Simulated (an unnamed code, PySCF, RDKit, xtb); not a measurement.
**Solving CH6FNSn, step by step**

Task: start from the formula CH6FNSn, draw up candidate structures, narrow them down in stages, and characterise the one that lies lowest at 298.15 K.

The funnel: GFN2-xTB relaxations, single points with a density functional, relaxations at PBE0-D3(BJ)/def2-SVP, harmonic vibrations, and a last energy at a higher level. All values are calculated.

6 further runs of the same task are left out: 6 set aside as unsound or not needed.

**1. Possible bonding patterns**

All bonding patterns within simple valence rules are listed by program: one Lewis structure each, at most two rings and one unusual centre or charged pair. O–O, O–halogen and N–halogen bonds and N–N–N chains are not drawn. That gives 15 candidates.

c106 N[C@H](F)[SnH3]; c108 [NH3+][CH-][SnH2][F]; c156 FC[NH2+][SnH2-]; c165 C[NH][SnH2][F]; c302 [CH2-][NH2+][SnH2][F]; c321 [CH3][Sn@H]([NH2])[F]; c367 C[NH2+][SnH-][F]; c458 [NH3+][SnH-][CH2]F; c531 [NH3+][C-](F)[SnH3]; c643 [CH3][Sn-]([NH3+])[F]; c694 F[CH-][NH2+][SnH3]; c730 N[CH2][SnH2][F]; c791 FC[NH][SnH3]; c798 [CH2]=[Sn@H-]([NH3+])[F]; c910 [NH2][SnH2][CH2]F.

Candidates are built by distance geometry, with a force field where one applies, in up to four conformers (letters a to d). 6 starts with atoms placed at random are added, to find patterns that the rules miss.

**2. First filter: tight binding**

All 29 starts are relaxed the same way. One of them, c982 (atoms placed at random), in full:

start.xyz

```xyz
10
c982
C     -1.774550     0.012180    -1.307900
F      1.084000    -1.263430    -0.685370
N     -0.402380    -1.642290    -0.869490
Sn     0.074710     0.238220    -0.462460
H     -1.062350     0.764490    -1.592540
H     -0.978470    -0.485490    -1.490040
H      0.309800    -1.570700     0.524800
H      1.565830    -1.080690    -1.686200
H      1.264780     0.278660     1.564580
H     -0.065600     1.441610     0.790730
```

The run is started by

```sh
$ xtb start.xyz --gfn 2 --opt
```

What it wrote (excerpt; [...] marks lines left out):

```text
* xtb version 6.7.1
[...]
          :  # basis functions                  28          :
[...]
          :  # electrons                        26          :
[...]
          :  Hamiltonian                  GFN2-xTB          :
[...]
          :  net charge                          0          :
          :  unpaired electrons                  0          :
[...]
   *** convergence criteria satisfied after 24 iterations ***
[...]
   *** GEOMETRY OPTIMIZATION CONVERGED AFTER 110 ITERATIONS ***
[...]
   *** convergence criteria satisfied after 3 iterations ***
[...]
         ::                     SUMMARY                     ::
         :::::::::::::::::::::::::::::::::::::::::::::::::::::
         :: total energy             -14.846422678515 Eh    ::
         :: gradient norm              0.000552323819 Eh/a0 ::
         :: HOMO-LUMO gap              2.729984956769 eV    ::
         ::.................................................::
         :: SCC energy               -14.934627844592 Eh    ::
         :: -> isotropic ES            0.033195756935 Eh    ::
         :: -> anisotropic ES         -0.001341160633 Eh    ::
         :: -> anisotropic XC         -0.000449906768 Eh    ::
         :: -> dispersion             -0.004787532186 Eh    ::
         :: repulsion energy           0.088205166076 Eh    ::
         :: add. restraining           0.000000000000 Eh    ::
         :: total charge              -0.000000000000 e     ::
         :::::::::::::::::::::::::::::::::::::::::::::::::::::
[...]
        13        2.0000           -0.3869828             -10.5303 (HOMO)
        14                         -0.2866577              -7.8004 (LUMO)
[...]
     #   Z          covCN         q      C6AA      α(0)
     1   6          2.731    -0.184    32.781     9.374
     2   9          0.736    -0.488    14.686     4.526
     3   7          2.621    -0.454    31.912     8.390
     4  50          2.555     0.344   383.657    38.945
     5   1          0.926     0.057     2.230     2.335
     6   1          0.934     0.083     1.945     2.180
     7   1          0.861     0.155     1.365     1.830
     8   1          0.862     0.155     1.366     1.831
     9   1          0.819     0.368     0.545     1.159
    10   1          0.835    -0.039     3.867     3.083
[...]
     #   Z sym  total        # sym  WBO       # sym  WBO       # sym  WBO
 ---------------------------------------------------------------------------
     1   6      3.322 --     4      1.066     5      0.947     6      0.919
                            10      0.263     3      0.123
     2   9      0.775 --     9      0.692
     3   7      3.208 --     8      0.959     7      0.959     4      0.878
                             9      0.166     1      0.123
     4  50      2.787 --     1      1.066     3      0.878    10      0.674
     5   1      0.997 --     1      0.947
     6   1      0.993 --     1      0.919
     7   1      0.976 --     3      0.959
     8   1      0.976 --     3      0.959
     9   1      0.864 --     2      0.692     3      0.166
    10   1      0.999 --     4      0.674     1      0.263
 ---------------------------------------------------------------------------
[...]
molecular dipole:
                 x           y           z       tot (Debye)
 q only:       -1.585       0.146       0.441
   full:       -1.636       0.177       0.813       4.665
molecular quadrupole (traceless):
[...]
          | TOTAL ENERGY              -14.846422678515 Eh   |
          | GRADIENT NORM               0.000552323819 Eh/α |
          | HOMO-LUMO GAP               2.729984956769 eV   |
           -------------------------------------------------
[...]
```

**3. The minima found**

29 of the 29 relaxations converged; 3 ended on a minimum already found. 26 distinct structures remain, the lowest 22 here:

```tsv
label	start	SMILES after	spin	energy (kcal/mol)	note
c941	random	[CH4].[NH2][Sn][F] ‡	singlet	-5.8	fell apart
c302a	drawn	[CH3][NH2][SnH][F] ‡	singlet	0.0	bonds changed
c367a	drawn	[CH3][NH2][SnH][F] ‡	singlet	1.4	
c643a	drawn	[CH3][Sn]([NH3])[F] ‡	singlet	9.6	
c302b	drawn	[CH3][NH2].[F][SnH] ‡	singlet	12.2	fell apart
c156a	drawn	[F][CH2][NH2][SnH2] ‡	singlet	35.1	
c156b	drawn	[F][CH2][NH2][SnH2] ‡	singlet	37.6	
c458a	drawn	[NH3][SnH][CH2][F] ‡	singlet	46.0	
c464	random	[CH2][NH2].[F][SnH2] ‡	singlet	50.9	fell apart
c165a	drawn	C[NH][SnH2][F]	singlet	51.4	
c730b	drawn	N[CH2][SnH2][F]	singlet	53.3	
c321a	drawn	[CH3][Sn@H]([NH2])[F]	singlet	53.5	
c730a	drawn	N[CH2][SnH2][F]	singlet	57.8	
c791a	drawn	FC[NH][SnH3]	singlet	62.5	
c791b	drawn	FC[NH][SnH3]	singlet	67.3	
c694b	drawn	N[C@H](F)[SnH3]	singlet	73.0	bonds changed
c694a	drawn	N[C@H](F)[SnH3]	singlet	73.3	bonds changed
c106a	drawn	N[C@H](F)[SnH3]	singlet	76.7	
c798a	drawn and random	[CH2][SnH]([NH3])[F] ‡	singlet	77.5	
c910a	drawn	[NH2][SnH2][CH2]F	singlet	80.3	
c910b	drawn	[NH2][SnH2][CH2]F	singlet	80.8	
c531a	drawn	[H][H].[NH2][C]([F])[SnH2] ‡	singlet	88.0	fell apart
```

‡ marks the bonded skeleton alone, with all bonds drawn single: no Lewis structure was assigned that passes a check against the bond lengths.

**4. Screening with a density functional**

A choice of the minima (the low ones first, few conformers of a pattern, up to a cap) and the lowest that fell apart get a single point at r2SCAN-D4/def2-SVP on the tight-binding geometry, and one at HF/STO-3G for comparison. The lowest singlets are also tried as triplets at the same geometry (label ending in t). The first, c302a:

input.yaml

```yaml
crystal:
  periodic: [false, false, false]
  atoms:
    - {symbol: C, position_ang: [1.670662, 0.030100, -0.262618]}
    - {symbol: F, position_ang: [1.466670, -2.932135, 1.944013]}
    - {symbol: "N", position_ang: [0.573300, -0.894164, -0.002711]}
    - {symbol: Sn, position_ang: [0.954680, -3.353042, -0.024562]}
    - {symbol: H, position_ang: [1.412878, 1.063739, -0.015016]}
    - {symbol: H, position_ang: [2.527030, -0.269348, 0.338130]}
    - {symbol: H, position_ang: [-0.251342, -0.630151, -0.532808]}
    - {symbol: H, position_ang: [0.316779, -0.847123, 0.980187]}
    - {symbol: H, position_ang: [-0.925841, -3.327087, 0.244143]}
    - {symbol: H, position_ang: [1.947685, -0.018837, -1.314890]}
basis:
  gaussian: {orbitals: def2-SVP}
scf: {lower_state_search: off}
hamiltonian: {xc: {name: r2SCAN}, dispersion: d4}
```

The run is started by

```sh
$ dft run input.yaml --threads 2 --pin off --max-ram 4350MiB --events-out events.jsonl --progress --plain --runs-dir runs
```

What it wrote (excerpt; [...] marks lines left out):

```text
Warning: RAYON_NUM_THREADS=2 ignored (pool sized by the plan → 2); use --threads N
Functional definition: r2SCAN
  name "r2SCAN"
[...]
1117 factors; their error is unknown
[...]
mean field -11169.28673503 eV, -410.4637166980 hartree, gradient 4.1e-6 eV, S^2 0.000000; 0 other end points of the search recorded, 0 dependent functions left out
reference -11169.28674580 eV, -410.4637170938 hartree; 25, 25 occupied and 73, 73 virtual orbitals, 1117 factors
Total energy: -11169.33251646 eV, -410.4653991344 hartree
Checks for a lower state left out: stability, starts, cluster_reference, orbital_swaps, neighbouring_geometries, increment
```

Wall time 1.5 s (2 threads of Arm Neoverse V2, shared host).

Relative energies in kcal/mol, each column from its lowest structure that stays in one piece:

```tsv
label	SMILES	spin	GFN2-xTB	HF/STO-3G	r2SCAN-D4/def2-SVP
c643a	[CH3][Sn]([NH3])[F] ‡	singlet	9.6	0.0	0.0
c941	[CH4].[NH2][Sn][F] ‡	singlet	-5.8	1.9	2.5
c302a	[CH3][NH2][SnH][F] ‡	singlet	0.0	16.8	12.0
c367a	[CH3][NH2][SnH][F] ‡	singlet	1.4	16.7	12.1
c156a	[F][CH2][NH2][SnH2] ‡	singlet	35.1	23.0	44.4
c643at	[CH3][Sn]([NH3])[F] ‡	triplet	–	–	72.8
c302at	[CH3][NH2][SnH][F] ‡	triplet	–	–	84.0
```

‡ marks the bonded skeleton alone, with all bonds drawn single: no Lewis structure was assigned that passes a check against the bond lengths.

**5. Third filter: density-functional geometries**

3 candidates are relaxed at PBE0-D3(BJ)/def2-SVP (chosen among the lowest in one piece). The first, c643a:

input.yaml

```yaml
crystal:
  periodic: [false, false, false]
  atoms:
    - {symbol: C, position_ang: [-0.105888, -0.794697, -0.477146]}
    - {symbol: F, position_ang: [2.390147, -2.344267, 0.822825]}
    - {symbol: N, position_ang: [0.653517, -0.961078, 2.751360]}
    - {symbol: Sn, position_ang: [1.838100, -0.336730, 0.621268]}
    - {symbol: H, position_ang: [0.012890, -0.673691, -1.555039]}
    - {symbol: H, position_ang: [-0.927192, -0.142554, -0.173202]}
    - {symbol: H, position_ang: [-0.414049, -1.825145, -0.303985]}
    - {symbol: H, position_ang: [0.866208, -1.950466, 2.685059]}
    - {symbol: H, position_ang: [-0.352315, -0.863352, 2.696127]}
    - {symbol: H, position_ang: [0.962340, -0.635991, 3.658842]}
basis:
  gaussian:
    orbitals: def2-SVP
hamiltonian:
  xc: pbe0
  dispersion: d3bj
scf:
  lower_state_search: off
relax:
  f_tol: 0.003
```

The run is started by

```sh
$ dft run input.yaml --threads 2 --pin off --max-ram 4350MiB --events-out events.jsonl --progress --plain --runs-dir runs
```

What it wrote (excerpt; [...] marks lines left out):

```text
Warning: RAYON_NUM_THREADS=2 ignored (pool sized by the plan → 2); use --threads N
[...]
Functional definition: PBE0
  name "PBE0"
[...]
1166 factors; integrals over basis functions are off by at most 5.2e-4 eV
[...]
mean field -11164.79247979 eV, -410.2985558640 hartree, gradient 2.7e-6 eV, S^2 0.000000; 0 other end points of the search recorded, 0 dependent functions left out
[...]
reference -11164.79250678 eV, -410.2985568559 hartree; 25, 25 occupied and 73, 73 virtual orbitals, 1166 factors
relax step   1: F+E_penalty+E_count = -11164.95945125 eV  Δ(F+E_penalty+E_count) = +0.000e0 eV  max|allowed force component| = 1.444e0 eV/Å  Δτ_max = 0.0000 Å  (15 SCF iters, accepted)
[...]
relax step   4: F+E_penalty+E_count = -11165.12846319 eV  Δ(F+E_penalty+E_count) = -7.865e-3 eV  max|allowed force component| = 1.375e-1 eV/Å  Δτ_max = 0.0382 Å  (21 SCF iters, accepted)
[...]
Atom 1 at     2.222557    -2.294784     0.946755 Å, force    -0.000061     0.000061     0.000168 eV/Å
Atom 2 at     0.645281    -0.967081     2.646838 Å, force     0.000216    -0.000703    -0.000110 eV/Å
Atom 3 at     1.810795    -0.345205     0.641904 Å, force     0.000235     0.000200    -0.000096 eV/Å
Atom 4 at     0.052103    -0.716175    -1.497874 Å, force    -0.000164     0.000003    -0.000154 eV/Å
Atom 5 at    -0.884103    -0.082793    -0.123462 Å, force    -0.000279    -0.000189     0.000033 eV/Å
Atom 6 at    -0.400534    -1.817946    -0.170440 Å, force    -0.000190    -0.000193    -0.000279 eV/Å
Atom 7 at     0.993993    -1.925769     2.524713 Å, force    -0.000453     0.000136     0.000151 eV/Å
Atom 8 at    -0.373219    -0.974779     2.609946 Å, force     0.000133     0.000086    -0.000342 eV/Å
Atom 9 at     0.942387    -0.614414     3.554797 Å, force     0.000095     0.000302    -0.000094 eV/Å
Dipole moment:    -0.523767     0.304521     0.667384 e Å
Checks for a lower state left out: stability, starts, cluster_reference, orbital_swaps, neighbouring_geometries, increment
```

It took 22 s on 2 threads of Arm Neoverse V2, shared host.

Energy change by step (eV): 0.0000, -0.1486, -0.1611, -0.1690, -0.1705, -0.1718, -0.1722, -0.1721, -0.1723, -0.1723, -0.1723, -0.1723.

After the run. Bond lengths: C1–Sn4 2.212 Å, F2–Sn4 2.016 Å, N3–Sn4 2.401 Å, C1–H5 1.102 Å, C1–H6 1.103 Å, C1–H7 1.102 Å, N3–H8 1.027 Å, N3–H9 1.019 Å, N3–H10 1.018 Å. Some angles: C1–Sn4–F2 93.0°, C1–Sn4–N3 85.9°, F2–Sn4–N3 73.9°, Sn4–C1–H5 110.4°, Sn4–C1–H6 111.7°, Sn4–C1–H7 109.3°, Sn4–N3–H8 88.7°, Sn4–N3–H9 117.2°, Sn4–N3–H10 120.9°, H5–C1–H6 107.6°.

**6. After refinement**

```tsv
label	spin	r2SCAN-D4/def2-SVP (kcal/mol)	PBE0-D3(BJ)/def2-SVP, relaxed (kcal/mol)	time
c643a	singlet	0.0	0.0	22 s
c302a	singlet	12.0	11.0	41 s
c367a	singlet	12.1	11.2	30 s
```

c643a: Bond lengths: C1–Sn4 2.212 Å, F2–Sn4 2.016 Å, N3–Sn4 2.401 Å, C1–H5 1.102 Å, C1–H6 1.103 Å, C1–H7 1.102 Å, N3–H8 1.027 Å, N3–H9 1.019 Å, N3–H10 1.018 Å. Some angles: C1–Sn4–F2 93.0°, C1–Sn4–N3 85.9°, F2–Sn4–N3 73.9°, Sn4–C1–H5 110.4°, Sn4–C1–H6 111.7°, Sn4–C1–H7 109.3°, Sn4–N3–H8 88.7°, Sn4–N3–H9 117.2°, Sn4–N3–H10 120.9°, H5–C1–H6 107.6°.

c302a: Bond lengths: C1–N3 1.456 Å, F2–Sn4 2.011 Å, N3–Sn4 2.381 Å, C1–H5 1.102 Å, C1–H6 1.099 Å, N3–H7 1.019 Å, N3–H8 1.027 Å, Sn4–H9 1.801 Å, C1–H10 1.099 Å. Some angles: C1–N3–Sn4 121.3°, F2–Sn4–N3 74.9°, C1–N3–H7 112.3°, C1–N3–H8 112.3°, Sn4–N3–H7 112.0°, Sn4–N3–H8 88.3°, N3–C1–H5 112.9°, N3–C1–H6 109.2°, N3–C1–H10 110.0°, F2–Sn4–H9 94.0°.

c367a: Bond lengths: C1–N3 1.466 Å, F2–Sn4 1.997 Å, N3–Sn4 2.401 Å, C1–H5 1.098 Å, C1–H6 1.102 Å, C1–H7 1.098 Å, N3–H8 1.021 Å, N3–H9 1.020 Å, Sn4–H10 1.801 Å. Some angles: C1–N3–Sn4 110.9°, F2–Sn4–N3 82.0°, C1–N3–H8 110.4°, C1–N3–H9 111.5°, Sn4–N3–H8 105.9°, Sn4–N3–H9 111.6°, N3–C1–H5 107.8°, N3–C1–H6 112.5°, N3–C1–H7 108.7°, F2–Sn4–H10 94.7°.

**7. Are they minima? Harmonic frequencies**

The lowest few in one piece go on as finalists. Harmonic vibrations at PBE0-D3(BJ)/def2-SVP test each finalist and give the zero-point energy and the thermal terms. The first, c643a:

input.yaml

```yaml
crystal:
  periodic: [false, false, false]
  atoms:
    - {symbol: C, position_ang: [-0.085501, -0.789026, -0.407069]}
    - {symbol: F, position_ang: [2.222557, -2.294784, 0.946755]}
    - {symbol: N, position_ang: [0.645281, -0.967081, 2.646838]}
    - {symbol: Sn, position_ang: [1.810795, -0.345205, 0.641904]}
    - {symbol: H, position_ang: [0.052103, -0.716175, -1.497874]}
    - {symbol: H, position_ang: [-0.884103, -0.082793, -0.123462]}
    - {symbol: H, position_ang: [-0.400534, -1.817946, -0.170440]}
    - {symbol: H, position_ang: [0.993993, -1.925769, 2.524713]}
    - {symbol: H, position_ang: [-0.373219, -0.974779, 2.609946]}
    - {symbol: H, position_ang: [0.942387, -0.614414, 3.554797]}
basis:
  gaussian:
    orbitals: def2-SVP
total_charge: 0
hamiltonian:
  xc: pbe0
  dispersion: d3bj
scf:
  lower_state_search: "off"
phonons: {}
```

The run is started by

```sh
$ dft run input.yaml --threads 2 --pin off --max-ram 4350MiB --events-out events.jsonl --progress --plain --runs-dir runs
```

What it wrote (excerpt; [...] marks lines left out):

```text
Warning: RAYON_NUM_THREADS=2 ignored (pool sized by the plan → 2); use --threads N
[... 2 set-up lines as earlier in the session ...]
[...]
1169 factors; integrals over basis functions are off by at most 4.2e-4 eV
[...]
mean field -11164.95999360 eV, -410.3047118831 hartree, gradient 7.7e-6 eV, S^2 0.000000; 0 other end points of the search recorded, 0 dependent functions left out
[...]
reference -11164.96001990 eV, -410.3047128495 hartree; 25, 25 occupied and 73, 73 virtual orbitals, 1169 factors
[...]
1169 factors; integrals over basis functions are off by at most 4.2e-4 eV
mean field -11164.95988179 eV, -410.3047077743 hartree, gradient 1.8e-6 eV, S^2 0.000000; 0 other end points of the search recorded, 0 dependent functions left out
[...]
reference -11164.95990809 eV, -410.3047087407 hartree; 25, 25 occupied and 73, 73 virtual orbitals, 1169 factors
[...]
Atom 3 at     1.810795    -0.345205     0.641904 Å, force     0.000422     0.000754    -0.000443 eV/Å
Atom 4 at     0.052103    -0.716175    -1.497874 Å, force    -0.000188    -0.000016    -0.000132 eV/Å
Atom 5 at    -0.884103    -0.082793    -0.123462 Å, force    -0.000279    -0.000216     0.000048 eV/Å
Atom 6 at    -0.400534    -1.817946    -0.170440 Å, force    -0.000392    -0.000286    -0.000418 eV/Å
Atom 7 at     0.993993    -1.925769     2.524713 Å, force    -0.000416     0.000178     0.000136 eV/Å
Atom 8 at    -0.373219    -0.974779     2.609946 Å, force     0.000152    -0.000012    -0.000362 eV/Å
Atom 9 at     0.942387    -0.614414     3.554797 Å, force     0.000108     0.000280    -0.000054 eV/Å
Dipole moment:    -0.523765     0.304524     0.667383 e Å
Vibrations: 111.63 134.86 157.00 184.73 207.58 292.39 466.33 514.78 530.88 609.57 640.78 673.73 1114.22 1165.93 1418.41 1432.75 1596.81 1640.76 3038.51 3149.04 3161.73 3436.01 3597.69 3655.52 cm⁻¹, zero-point energy 2.041502 eV
Checks for a lower state left out: stability, starts, cluster_reference, orbital_swaps, neighbouring_geometries, increment
```

Wall time 91 s (2 threads of Arm Neoverse V2, shared host).

**8. Thermal terms of the finalists**

At 298.15 K and 1 atm, ideal gas, rigid rotor and harmonic oscillator:

```tsv
label	SMILES	spin	point group	lowest mode (cm⁻¹)	zero-point (kcal/mol)	G − E (kcal/mol)
c643a	[CH3][Sn]([NH3])[F] ‡	singlet	C1	112	47.1	26.5
c302a	[CH3][NH2][SnH][F] ‡	singlet	C1	71	47.1	26.6
c367a	[CH3][NH2][SnH][F] ‡	singlet	C1	67	47.3	27.1
```

Chiral structures get −RT ln 2 for their mirror image.

‡ marks the bonded skeleton alone, with all bonds drawn single: no Lewis structure was assigned that passes a check against the bond lengths.

**9. The final energy**

Each finalist gets a single point at CCSD(T)/def2-SVP + MP2/def2-TZVPP - MP2/def2-SVP.

c643a, CCSD(T)/def2-SVP:

input.yaml, as its differences from that of step 7:

```diff
@@ -5,3 +5,3 @@
     - {symbol: F, position_ang: [2.222557, -2.294784, 0.946755]}
-    - {symbol: N, position_ang: [0.645281, -0.967081, 2.646838]}
+    - {symbol: "N", position_ang: [0.645281, -0.967081, 2.646838]}
     - {symbol: Sn, position_ang: [1.810795, -0.345205, 0.641904]}
@@ -16,8 +16,4 @@
     orbitals: def2-SVP
-total_charge: 0
-hamiltonian:
-  xc: pbe0
-  dispersion: d3bj
-scf:
-  lower_state_search: "off"
-phonons: {}
+correlation:
+  method: ccsd_t
+  frozen_orbitals: {C: 1, Sn: 4, H: 0, F: 1, "N": 1}
```

The run is started by

```sh
$ dft run input.yaml --threads 2 --pin off --max-ram 4350MiB --events-out events.jsonl --progress --plain --runs-dir runs
```

What it wrote (excerpt; [...] marks lines left out):

```text
Warning: RAYON_NUM_THREADS=2 ignored (pool sized by the plan → 2); use --threads N
Functional definition: HF
  name "HF"
[...]
1072 factors; integrals over basis functions are off by at most 1.3e-3 eV
[...]
mean field -11115.59425285 eV, -408.4905543719 hartree, gradient 3.6e-6 eV, S^2 0.000000; 0 other end points of the search recorded, 0 dependent functions left out
7 core orbitals not correlated: weight in the atoms' cores, before any rotation towards them, 1.000 or more for the frozen orbitals, at most 0.000 for the correlated occupied ones
reference -11115.59425285 eV, -408.4905543719 hartree; 18, 18 occupied and 73, 73 virtual orbitals, 1072 factors
second order -16.90878936 eV of doubles, -0.00000000 eV of singles
cycle   1  -17.48469479 eV  change   -5.8e-1 eV  update   1.0e-1
[...]
cycle   9  -18.03463018 eV  change    7.6e-6 eV  update   4.0e-5
perturbative correction -0.43067640 eV, -0.0158270658 hartree
Total energy: -11134.05955943 eV, -409.1691418726 hartree
```

Run time: 8.1 s. Hardware: 2 threads of Arm Neoverse V2, shared host.

**10. c643a at MP2/def2-TZVPP**

input.yaml, as its differences from that of step 9:

```diff
@@ -15,5 +15,5 @@
   gaussian:
-    orbitals: def2-SVP
+    orbitals: def2-TZVPP
 correlation:
-  method: ccsd_t
+  method: mp2
   frozen_orbitals: {C: 1, Sn: 4, H: 0, F: 1, "N": 1}
```

The run is started by

```sh
$ dft run input.yaml --threads 2 --pin off --max-ram 4350MiB --events-out events.jsonl --progress --plain --runs-dir runs
```

What it wrote:

```text
Warning: RAYON_NUM_THREADS=2 ignored (pool sized by the plan → 2); use --threads N
[... 2 set-up lines as earlier in the session ...]
  exchange = exact_x
  correlation = 0
1510 factors; integrals over basis functions are off by at most 1.2e-3 eV
mean field evaluation 1: about -11117.1228 eV, gradient 4.9e1 eV
mean field evaluation 2: about -11117.2548 eV, gradient 4.9e1 eV
mean field evaluation 4: about -11122.3043 eV, gradient 4.0e0 eV
mean field evaluation 8: about -11122.3887 eV, gradient 4.2e-1 eV
mean field evaluation 16: about -11122.3898 eV, gradient 1.5e-6 eV
mean field -11122.38977227 eV, -408.7402851045 hartree, gradient 1.5e-6 eV, S^2 0.000000; 0 other end points of the search recorded, 0 dependent functions left out
7 core orbitals not correlated: weight in the atoms' cores, before any rotation towards them, 1.000 or more for the frozen orbitals, at most 0.000 for the correlated occupied ones
reference -11122.38977227 eV, -408.7402851045 hartree; 18, 18 occupied and 202, 202 virtual orbitals, 1510 factors
second order -26.82519986 eV of doubles, -0.00000000 eV of singles
Total energy: -11149.21497214 eV, -409.7260930167 hartree
```

It took 4.2 s on 2 threads of Arm Neoverse V2, shared host.

(Part 1 of 2 ends here.)
